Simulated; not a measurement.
# Ca2Sc (element-swapped structure): how the settings move a single-point run

Aim: see which settings change the result for Ca2Sc (element-swapped structure), by how much, and at what cost.

Program: an electronic-structure code. Level of theory: reference: DFT PBE, plane waves, PAW, scalar-relativistic, no spin polarisation. These are calculated values, not measurements.

1 further run of the same task is left out (set aside as unsound or not needed).

## Step 1: Starting point

It takes space group Fd-3m (No. 227, cubic). Conventional cell: a = 8.692 Å, b = 8.692 Å, c = 8.692 Å, α = 90.00°, β = 90.00°, γ = 90.00°. Sc (site symmetry -43m) is surrounded by 12 Ca at 3.60 Å and 4 Sc at 3.76 Å. Ca (site symmetry -3m) has 6 Ca at 3.07 Å as nearest neighbours.

Structure file:

```
CELL_PARAMETERS angstrom
0.00000 4.34589 4.34589
4.34589 0.00000 4.34589
4.34589 4.34589 0.00000
ATOMIC_POSITIONS crystal
Sc 0.00000 0.00000 0.00000
Sc 0.25000 0.25000 0.25000
Ca 0.62500 0.62500 0.62500
Ca 0.12500 0.62500 0.62500
Ca 0.62500 0.62500 0.12500
Ca 0.62500 0.12500 0.62500
```

## Step 2: The reference run

input.yaml reads:

```yaml
crystal:
  lattice:
    - [0.0, 4.345891, 4.345891]
    - [4.345891, 0.0, 4.345891]
    - [4.345891, 4.345891, 0.0]
  atoms:
    - { symbol: Sc, position: [0.0, 0.0, 0.0] }
    - { symbol: Sc, position: [0.25, 0.25, 0.25] }
    - { symbol: Ca, position: [0.625, 0.625, 0.625] }
    - { symbol: Ca, position: [0.125, 0.625, 0.625] }
    - { symbol: Ca, position: [0.625, 0.625, 0.125] }
    - { symbol: Ca, position: [0.625, 0.125, 0.625] }
  symmetry: { tolerance: 0.0003 }
kpoints:
  mp_grid: { grid: [4, 4, 4], shift: [0, 0, 0] }
magnetization:
  spin_polarized: false
scf:
  occupations: { method: fermi_dirac }
hamiltonian:
  pseudopotentials: { kind: paw }
  xc: pbe
basis:
  ecutwfc: 420
output:
  forces: true
  stress: true
  eigenvalues: true
```

On the command line:

```
$ dft run input.yaml --threads 1 --pin off --max-ram 2560MiB --backend cpu --events-out ev --progress --plain --runs-dir out
```

Output:

```text
Warning: RAYON_NUM_THREADS=1 ignored (pool sized by the plan → 1); use --threads N
Engine: dft, x86_64-unknown-linux-gnu
Pseudopotentials: kind: paw
Pseudopotential: Sc, paw, valence charge 11, recommended cutoff 420 eV (normal), Sc.paw
Pseudopotential: Ca, paw, valence charge 10, recommended cutoff 420 eV (normal), Ca.paw
Functional definition: PBE
  parameter kappa = 0.804
  parameter beta = 0.06672455060314922
  exchange = pbe_x(kappa = kappa, mu = beta*pi^2/3)
  correlation = pbe_c(beta = beta)
Crystal: 6 atoms, lattice volume = 164.160 Å³
Basis set: ecut = 420 eV, 3143 PW (Γ), exchange–correlation on 90×90×90 points (8 copies of the dense FFT grid, shifted against one another)
Bands: 38, of which v1, the nominal top of the filled ones, is band 31 counted from 1 (30 counted from 0)
Symmetry: 48 space group operations
Space group: Fd-3m (ITA 227), of the structure as read, at distance tolerance 1.6e-3 Å
k-points: 8 of 64
Non-local potential: Sc, projectors of the file, l = 0: 3, l = 1: 2, l = 2: 3, l = 3: 1
Non-local potential: Ca, projectors of the file, l = 0: 3, l = 1: 2, l = 2: 2
PAW form: soft (Blöchl's): semilocal exchange-correlation on the pseudo side does not see the compensation charge
PAW one-centre angular grid: Sc, 590 points (default); XC on 64 Gauss nodes
PAW one-centre angular grid: Ca, 110 points (default); XC on 64 Gauss nodes
Initial density: superposition of atomic densities (neutral atoms: chi_scale 0, normalization atom), corrected by the library's trained network
Initial wavefunctions: pseudopotential atomic-orbital guess
Functional: x = pbe(κ = 0.804, μ = 0.2195149727645171), c = pbe(β = 0.06672455060314922)
SCF iter   1: F=—  HF=-11535.011547 eV  |F-HF|=—  |Δ(HF+E_count)|=         —  Δρ=3.93e-3  dr2=7.10e-2  ethr=1.77e-3  ⟨swp⟩=8.6  Hψ=3359  notcnv=0
automatic band count: the SCF goes on with 45 bands, as 38 were too few: the levels above may hold too much charge
preconditioner: auto → Kerker (q_TF=auto, 2.320 Å⁻¹)  [metal: Δε(μ)=0.030 eV  Ē_g=2.620 eV  σ=0.100 eV  W_gap=0.08  n_scr=26 (ndim 8)  ℏωp=10.8 eV  f_vac=0.000  D(μ)=13.16/eV (n_scr^D=168)]
SCF iter   2: F=—  HF=-11535.007209 eV  |F-HF|=—  |Δ(HF+E_count)|=   4.34e-3  Δρ=1.63e-3  dr2=5.83e-3  ethr=1.14e-4  ⟨swp⟩=1.0  Hψ=424  notcnv=0
SCF iter   3: F=—  HF=-11535.007034 eV  |F-HF|=—  |Δ(HF+E_count)|=   1.74e-4  Δρ=8.04e-4  dr2=1.46e-3  ethr=9.41e-6  ⟨swp⟩=1.0  Hψ=360  notcnv=0
SCF iter   4: F=—  HF=-11535.006922 eV  |F-HF|=—  |Δ(HF+E_count)|=   1.12e-4  Δρ=1.28e-4  dr2=4.73e-5  ethr=2.36e-6  ⟨swp⟩=2.0  Hψ=415  notcnv=0
SCF iter   5: F=—  HF=-11535.007054 eV  |F-HF|=—  |Δ(HF+E_count)|=   1.32e-4  Δρ=2.30e-5  dr2=1.01e-6  ethr=7.64e-8  ⟨swp⟩=2.0  Hψ=392  notcnv=0
SCF iter   6: F=-11535.007054 eV  HF=-11535.007054 eV  |F-HF|=3.85e-8  |Δ(HF+E_count)|=   1.23e-7  Δρ=4.32e-6  dr2=7.12e-8  ethr=1.61e-10  ⟨swp⟩=6.0  Hψ=1359  notcnv=0
SCF 1 converged in 6 iterations: F = -11535.007054 eV  dr2 = 7.12e-8
SCF converged after 6 iterations
Free energy (F): -11535.007054 eV
Harris-Foulkes:  -11535.007054 eV  (|F-HF|=3.85e-8)
Internal energy: -11534.586416 eV  (E = F + TS)
E sigma→0 (E₀):  -11534.796735 eV
Entropy (-TS):   -0.420638 eV (-70.106 meV/atom)
Fermi energy:    8.445211 eV
--- Per-component energies (eV) ---
  E_band       = -896.247533
  E_kinetic    = 1644.758890
  E_local      = -4682.639709  (includes V_loc(G=0)·N_el)
  E_nonlocal   = 424.264106
  E_hartree    = 1576.390701
  E_xc         = -758.972283
  E_vxc        = -944.987704  (∫ρ·V_xc dr)
  E_paw        = -5344.669022  (= ΣΔE_a)
  E_vpaw       = -490.422975  (= ΣTr[D̂ρ^β])
  E_aug_tail   = -0.000008  (compensation charges beyond the density's cutoff)
  E_ewald      = -4393.719090
  E_smearing   = -0.420638  (= −TS)
  E_closure    = 0.000000  (closes the sum)
  Σ components = -11535.007054   (vs F -11535.007054, Δ=0.00e0)
--- Forces (eV/Å), atoms counted from 1 ---
  atom   1  Sc     0.00000000     0.00000000     0.00000000
  atom   2  Sc     0.00000000     0.00000000     0.00000000
  atom   3  Ca     0.00000000    -0.00000000    -0.00000000
  atom   4  Ca     0.00000000    -0.00000000     0.00000000
  atom   5  Ca    -0.00000000     0.00000000     0.00000000
  atom   6  Ca     0.00000000    -0.00000000     0.00000000
  max |Σ_I F_I| component: 2.02e-18 eV/Å
--- Stress (GPa, compression-positive) ---
        9.261320      -0.000000      -0.000000
       -0.000000       9.261320       0.000000
       -0.000000      -0.000000       9.261320
  P = ⅓ Tr σ = 9.2613 GPa (92.613 kbar)
--- Band table (eV; the first three rows and the last of 8) ---
  k-point 0: bands = ["-41.7627", "-41.7569", "-32.5857", "-32.4061", "-32.4061", "-32.4061", "-20.3627", "-20.3627", "-20.3627", "-20.3386", "-20.3386", "-20.3386", "-14.4560", "-13.8427", "-13.8427", "-13.8427", "-13.6426", "-13.6426", "-13.2508", "-13.2508", "-13.2508", "-13.2260", "-13.2260", "-13.2260", "3.7314", "6.9795", "7.7023", "7.7023", "7.7023", "8.2661", "8.2661", "8.2661", "8.6128", "8.6128", "8.6915", "8.6915", "8.6915", "9.7056", "9.7056", "10.4485", "10.5429", "10.5429", "10.5429", "10.7700", "10.7700"]
  k-point 1: bands = ["-41.7621", "-41.7576", "-32.5673", "-32.4254", "-32.4062", "-32.4062", "-20.3641", "-20.3641", "-20.3621", "-20.3389", "-20.3372", "-20.3372", "-14.3602", "-13.8184", "-13.8013", "-13.8013", "-13.6145", "-13.6145", "-13.3670", "-13.3204", "-13.3204", "-13.2507", "-13.2315", "-13.2315", "4.1869", "6.7987", "7.3092", "7.7246", "7.7246", "8.0008", "8.2486", "8.2486", "8.7208", "8.7208", "8.9036", "8.9036", "8.9569", "9.7307", "9.7307", "10.3501", "10.4925", "10.4925", "10.5385", "10.8324", "10.8324"]
  k-point 2: bands = ["-41.7612", "-41.7584", "-32.5415", "-32.4519", "-32.4062", "-32.4062", "-20.3654", "-20.3654", "-20.3608", "-20.3399", "-20.3360", "-20.3360", "-14.2461", "-13.7638", "-13.7638", "-13.7130", "-13.6074", "-13.4966", "-13.4966", "-13.4805", "-13.4805", "-13.2505", "-13.2323", "-13.2323", "5.3501", "5.4420", "7.1205", "7.6843", "7.6843", "8.4599", "8.4599", "8.4860", "8.8504", "8.8504", "8.8919", "8.8919", "9.2523", "9.7493", "10.0136", "10.0136", "10.0604", "10.0604", "10.2687", "11.3338", "11.3338"]
  k-point 7: bands = ["-41.7598", "-41.7598", "-32.4969", "-32.4969", "-32.4063", "-32.4063", "-20.3674", "-20.3674", "-20.3507", "-20.3507", "-20.3336", "-20.3336", "-14.0075", "-14.0075", "-13.6756", "-13.6756", "-13.5483", "-13.5483", "-13.5127", "-13.5127", "-13.3395", "-13.3395", "-13.3086", "-13.3086", "6.1496", "6.1496", "6.4451", "6.4451", "8.1668", "8.1668", "8.5728", "8.5728", "8.7755", "8.7755", "8.9675", "8.9675", "9.2735", "9.2735", "10.1021", "10.1021", "10.1895", "10.1895", "10.9843", "10.9843", "11.1689"]
```

Run time: 2.2 s. Hardware: 1 thread of Intel Xeon 6975P-C (Granite Rapids), shared host; peak memory 0.48 GiB.

## Step 3: Changed: mp_grid.shift [0.5, 0.5, 0.5], occupations.method tetrahedron

input.yaml, as its differences from that of step 2:

```diff
@@ -14,3 +14,3 @@
 kpoints:
-  mp_grid: { grid: [4, 4, 4], shift: [0, 0, 0] }
+  mp_grid: { grid: [4, 4, 4], shift: [0.5, 0.5, 0.5] }
 magnetization:
@@ -18,3 +18,3 @@
 scf:
-  occupations: { method: fermi_dirac }
+  occupations: { method: tetrahedron }
 hamiltonian:
```

On the command line:

```
$ dft run input.yaml --threads 1 --pin off --max-ram 2560MiB --backend cpu --events-out ev --progress --plain --runs-dir out
```

Output:

```text
Warning: output.forces, output.stress, relax.cell or npt_langevin: where a Kohn–Sham band that disperses or a degenerate level is filled in part under the method tetrahedron, the forces or the stress that this run publishes need not agree with its energy (scf.occupations.method in the input reference, under Limitations); prefer a smearing scheme for the forces or the stress
Warning: crystal.symmetry: narrowed to the stabiliser of the k-point mesh — unitary ops 48 → 12; excluded 36 operations that carry a point of the 4×4×4 mesh (shift [0.5, 0.5, 0.5]) off the mesh (the run samples exactly the mesh kpoints.mp_grid names, as under crystal.symmetry.detect: false, and its converged state has the mesh's symmetry, not the crystal's; ε∞, the Born charges and the force constants of a linear response (`dielectric:` by the response, `phonons.method: dfpt`) are averaged over those of the crystal's operations that the state keeps within a tolerance, where `mesh_tensors`, `unaveraged_element` or `gamma_mean_max_change_ev_ang2` stands beside them; a row that `dielectric.field_direction` solves alone is averaged likewise, with nothing beside; a Γ-centred mesh of equal divisions is mapped onto itself by every operation and keeps the whole group, as does a half-shifted one under kpoints.further_shifts: images)
Warning: RAYON_NUM_THREADS=1 ignored (pool sized by the plan → 1); use --threads N
band count auto-derived: 39 (N_el = 62.0; filled up to band 31; 38 by the electrons, moments and atoms)
Engine: dft, x86_64-unknown-linux-gnu
Pseudopotentials: kind: paw
Pseudopotential: Sc, paw, valence charge 11, recommended cutoff 420 eV (normal), Sc.paw
Pseudopotential: Ca, paw, valence charge 10, recommended cutoff 420 eV (normal), Ca.paw
Functional definition: PBE
  parameter kappa = 0.804
  parameter beta = 0.06672455060314922
  exchange = pbe_x(kappa = kappa, mu = beta*pi^2/3)
  correlation = pbe_c(beta = beta)
Crystal: 6 atoms, lattice volume = 164.160 Å³
Basis set: ecut = 420 eV, 3143 PW (Γ), exchange–correlation on 90×90×90 points (8 copies of the dense FFT grid, shifted against one another)
Bands: 39, of which v1, the nominal top of the filled ones, is band 31 counted from 1 (30 counted from 0)
Symmetry: 12 space group operations
k-points: 10 of 64
Non-local potential: Sc, projectors of the file, l = 0: 3, l = 1: 2, l = 2: 3, l = 3: 1
Non-local potential: Ca, projectors of the file, l = 0: 3, l = 1: 2, l = 2: 2
PAW form: soft (Blöchl's): semilocal exchange-correlation on the pseudo side does not see the compensation charge
PAW one-centre angular grid: Sc, 590 points (default); XC on 64 Gauss nodes
PAW one-centre angular grid: Ca, 110 points (default); XC on 64 Gauss nodes
Initial density: superposition of atomic densities (neutral atoms: chi_scale 0, normalization atom), corrected by the library's trained network
Initial wavefunctions: pseudopotential atomic-orbital guess
Functional: x = pbe(κ = 0.804, μ = 0.2195149727645171), c = pbe(β = 0.06672455060314922)
SCF iter   1: F=—  HF=-11534.801212 eV  |F-HF|=—  |Δ(HF+E_count)|=         —  Δρ=4.85e-3  dr2=7.85e-2  ethr=1.77e-3  ⟨swp⟩=9.6  Hψ=2058  notcnv=0
preconditioner: auto → Kerker (q_TF=auto, 2.320 Å⁻¹)  [metal: no gap  n_scr=26 (ndim 8)  ℏωp=10.8 eV  f_vac=0.000]
SCF iter   2: F=—  HF=-11534.793362 eV  |F-HF|=—  |Δ(HF+E_count)|=   7.85e-3  Δρ=2.84e-3  dr2=2.09e-2  ethr=1.27e-4  ⟨swp⟩=2.0  Hψ=519  notcnv=0  defer=16
SCF iter   3: F=—  HF=-11534.791703 eV  |F-HF|=—  |Δ(HF+E_count)|=   1.66e-3  Δρ=2.13e-3  dr2=1.96e-2  ethr=3.37e-5  ⟨swp⟩=3.0  Hψ=532  notcnv=0  defer=16
SCF iter   4: F=—  HF=-11534.790330 eV  |F-HF|=—  |Δ(HF+E_count)|=   1.37e-3  Δρ=4.09e-4  dr2=3.44e-4  ethr=3.16e-5  ⟨swp⟩=2.3  Hψ=483  notcnv=0  defer=16
SCF iter   5: F=—  HF=-11534.790349 eV  |F-HF|=—  |Δ(HF+E_count)|=   1.99e-5  Δρ=1.12e-4  dr2=2.51e-5  ethr=5.54e-7  ⟨swp⟩=2.1  Hψ=500  notcnv=0  defer=16
SCF iter   6: F=—  HF=-11534.790475 eV  |F-HF|=—  |Δ(HF+E_count)|=   1.26e-4  Δρ=4.07e-5  dr2=6.34e-6  ethr=4.05e-8  ⟨swp⟩=3.0  Hψ=737  notcnv=0  defer=16
SCF iter   7: F=-11534.790470 eV  HF=-11534.790470 eV  |F-HF|=1.04e-8  |Δ(HF+E_count)|=   5.69e-6  Δρ=6.01e-6  dr2=4.78e-8  ethr=1.61e-10  ⟨swp⟩=5.8  Hψ=1670  notcnv=0
SCF 1 converged in 7 iterations: F = -11534.790470 eV  dr2 = 4.78e-8
SCF converged after 7 iterations
Stability not checked: this state was not tested for a lower state beside it, because cold or Methfessel-Paxton smearing, or corrected tetrahedra, fill the levels in a way that the test cannot read (fill_not_monotonic; see scf.lower_state_search)
Free energy (F): -11534.790470 eV
Harris-Foulkes:  -11534.790470 eV  (|F-HF|=1.04e-8)
Internal energy: -11534.780628 eV  (E = F + TS)
E sigma→0 (E₀):  -11534.790470 eV
Entropy (-TS):   -0.009841 eV (-1.640 meV/atom)
Fermi energy:    8.454669 eV
--- Per-component energies (eV) ---
  E_band       = -898.451518
  E_kinetic    = 1643.978673
  E_local      = -4679.476708  (includes V_loc(G=0)·N_el)
  E_nonlocal   = 423.549645
  E_hartree    = 1574.195107
  E_xc         = -758.948416
  E_vxc        = -944.950428  (∫ρ·V_xc dr)
  E_paw        = -5344.359831  (= ΣΔE_a)
  E_vpaw       = -489.943713  (= ΣTr[D̂ρ^β])
  E_aug_tail   = -0.000008  (compensation charges beyond the density's cutoff)
  E_ewald      = -4393.719090
  E_smearing   = -0.009841  (= −TS)
  E_closure    = 0.000000  (closes the sum)
  Σ components = -11534.790470   (vs F -11534.790470, Δ=0.00e0)
--- Forces (eV/Å), atoms counted from 1 ---
  atom   1  Sc     0.00069341     0.00069341     0.00069341
  atom   2  Sc    -0.00069341    -0.00069341    -0.00069341
  atom   3  Ca     0.00000000    -0.00000000     0.00000000
  atom   4  Ca    -0.00000000    -0.00000000     0.00000000
  atom   5  Ca     0.00000000    -0.00000000    -0.00000000
  atom   6  Ca    -0.00000000     0.00000000    -0.00000000
  max |Σ_I F_I| component: 1.08e-19 eV/Å
--- Stress (GPa, compression-positive) ---
        9.045670      -0.047720      -0.047720
       -0.047720       9.045670      -0.047720
       -0.047720      -0.047720       9.045670
  P = ⅓ Tr σ = 9.0457 GPa (90.457 kbar)
--- Band table (eV; the first three rows and the last of 10) ---
  k-point 0: bands = ["-41.8610", "-41.8557", "-32.5931", "-32.4269", "-32.4170", "-32.4170", "-20.4550", "-20.4536", "-20.4536", "-20.4314", "-20.4290", "-20.4290", "-14.4497", "-13.8521", "-13.8415", "-13.8415", "-13.6445", "-13.6445", "-13.2824", "-13.2771", "-13.2771", "-13.2561", "-13.2429", "-13.2429", "3.8467", "6.9895", "7.5439", "7.7026", "7.7026", "8.0968", "8.2215", "8.2215", "8.6481", "8.6481", "8.7166", "8.7166", "8.7452", "9.6848", "9.6848"]
  k-point 1: bands = ["-41.8603", "-41.8564", "-32.5700", "-32.4482", "-32.4198", "-32.4170", "-20.4572", "-20.4550", "-20.4521", "-20.4321", "-20.4277", "-20.4273", "-14.3309", "-13.8380", "-13.7928", "-13.7778", "-13.6249", "-13.5826", "-13.4653", "-13.3499", "-13.3280", "-13.2764", "-13.2751", "-13.2468", "4.4398", "6.6584", "7.1146", "7.6564", "7.7141", "7.9627", "8.3153", "8.3276", "8.6310", "8.7590", "8.8871", "8.9707", "9.0825", "9.5901", "9.8537"]
  k-point 2: bands = ["-41.8597", "-41.8571", "-32.5512", "-32.4664", "-32.4210", "-32.4171", "-20.4581", "-20.4562", "-20.4503", "-20.4330", "-20.4272", "-20.4264", "-14.2450", "-13.8156", "-13.7583", "-13.7261", "-13.6093", "-13.5411", "-13.5030", "-13.4885", "-13.4230", "-13.2767", "-13.2759", "-13.2472", "5.2381", "5.7235", "7.0623", "7.5102", "7.6893", "8.3622", "8.4429", "8.5495", "8.6773", "8.7830", "8.9123", "8.9378", "9.2428", "9.7634", "9.7677"]
  k-point 9: bands = ["-41.8593", "-41.8574", "-32.5376", "-32.4824", "-32.4188", "-32.4171", "-20.4586", "-20.4567", "-20.4482", "-20.4365", "-20.4260", "-20.4253", "-14.1788", "-13.8768", "-13.7131", "-13.7099", "-13.6394", "-13.5854", "-13.4633", "-13.4237", "-13.4079", "-13.3483", "-13.3237", "-13.2482", "5.4834", "5.9511", "6.6625", "7.3336", "7.7240", "8.3320", "8.5104", "8.6219", "8.6324", "8.7143", "8.8907", "9.0560", "9.2179", "9.6662", "9.7870"]
```

Run time: 2.3 s. Hardware: 1 thread of Intel Xeon 6975P-C (Granite Rapids), shared host; peak memory 0.47 GiB.

Changing the k-point mesh and smearing moves the energy by +1.0 meV/atom (σ→0 values). More than one kind of setting changed, and this run alone doesn't tell their shares apart.

(Continued in part 2 of 2.)
